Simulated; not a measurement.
# C3H5FO3: the cost of one run

Method: RKS PBE/STO-3G.

**1. Starting point**

Bond lengths: O1–C2 1.447 Å, C2–C3 1.534 Å, C3–F4 1.363 Å, C3–O5 1.459 Å, O5–C6 1.438 Å, C3–O7 1.386 Å, C6–O7 1.429 Å, O1–H8 1.021 Å, C2–H9 1.115 Å, C2–H10 1.105 Å, C6–H11 1.084 Å, C6–H12 1.074 Å. Angles (14 of 21 angles, heavy atoms first): O1–C2–C3 113.5°, C2–C3–F4 112.0°, C2–C3–O5 112.7°, C2–C3–O7 114.1°, F4–C3–O5 110.2°, F4–C3–O7 117.3°, O5–C3–O7 88.2°, C3–O5–C6 87.1°, O5–C6–O7 87.4°, C3–O7–C6 90.3°, O1–C2–H9 107.6°, O1–C2–H10 109.1°, C3–C2–H9 111.0°, C3–C2–H10 109.5°.

Coordinates:

```xyz
12

O     0.0322   -2.0755   -0.2856
C     0.1593   -1.2157    0.8708
C     0.0556    0.2778    0.5375
F     0.1634    1.0591    1.6497
O     1.0236    0.6981   -0.4695
C    -0.0501    1.4247   -1.0920
O    -0.9508    0.5883   -0.3634
H    -0.6918   -1.5958   -0.8221
H     1.1338   -1.4490    1.3587
H    -0.6192   -1.4842    1.6079
H    -0.1124    2.4687   -0.8067
H    -0.0665    1.2485   -2.1514
```

**2. Relaxing the start**

input.yaml reads:

```yaml
crystal:
  periodic: [false, false, false]
  atoms:
    - { symbol: O, position_ang: [0.0322, -2.0755, -0.2856] }
    - { symbol: C, position_ang: [0.1593, -1.2157, 0.8708] }
    - { symbol: C, position_ang: [0.0556, 0.2778, 0.5375] }
    - { symbol: F, position_ang: [0.1634, 1.0591, 1.6497] }
    - { symbol: O, position_ang: [1.0236, 0.6981, -0.4695] }
    - { symbol: C, position_ang: [-0.0501, 1.4247, -1.092] }
    - { symbol: O, position_ang: [-0.9508, 0.5883, -0.3634] }
    - { symbol: H, position_ang: [-0.6918, -1.5958, -0.8221] }
    - { symbol: H, position_ang: [1.1338, -1.449, 1.3587] }
    - { symbol: H, position_ang: [-0.6192, -1.4842, 1.6079] }
    - { symbol: H, position_ang: [-0.1124, 2.4687, -0.8067] }
    - { symbol: H, position_ang: [-0.0665, 1.2485, -2.1514] }
basis:
  gaussian: { orbitals: STO-3G }
hamiltonian:
  xc: pbe
relax:
  f_tol: 0.02
  max_steps: 40
```

Started as:

```console
$ dft run input.yaml --threads 1 --pin off --max-ram 2048MiB --backend cpu --events-out ev --progress --plain --runs-dir out
```

What time and memory should one allow on 1 thread of Arm Neoverse N1, shared host?

About 60 s, with a peak of 0.14 GiB.
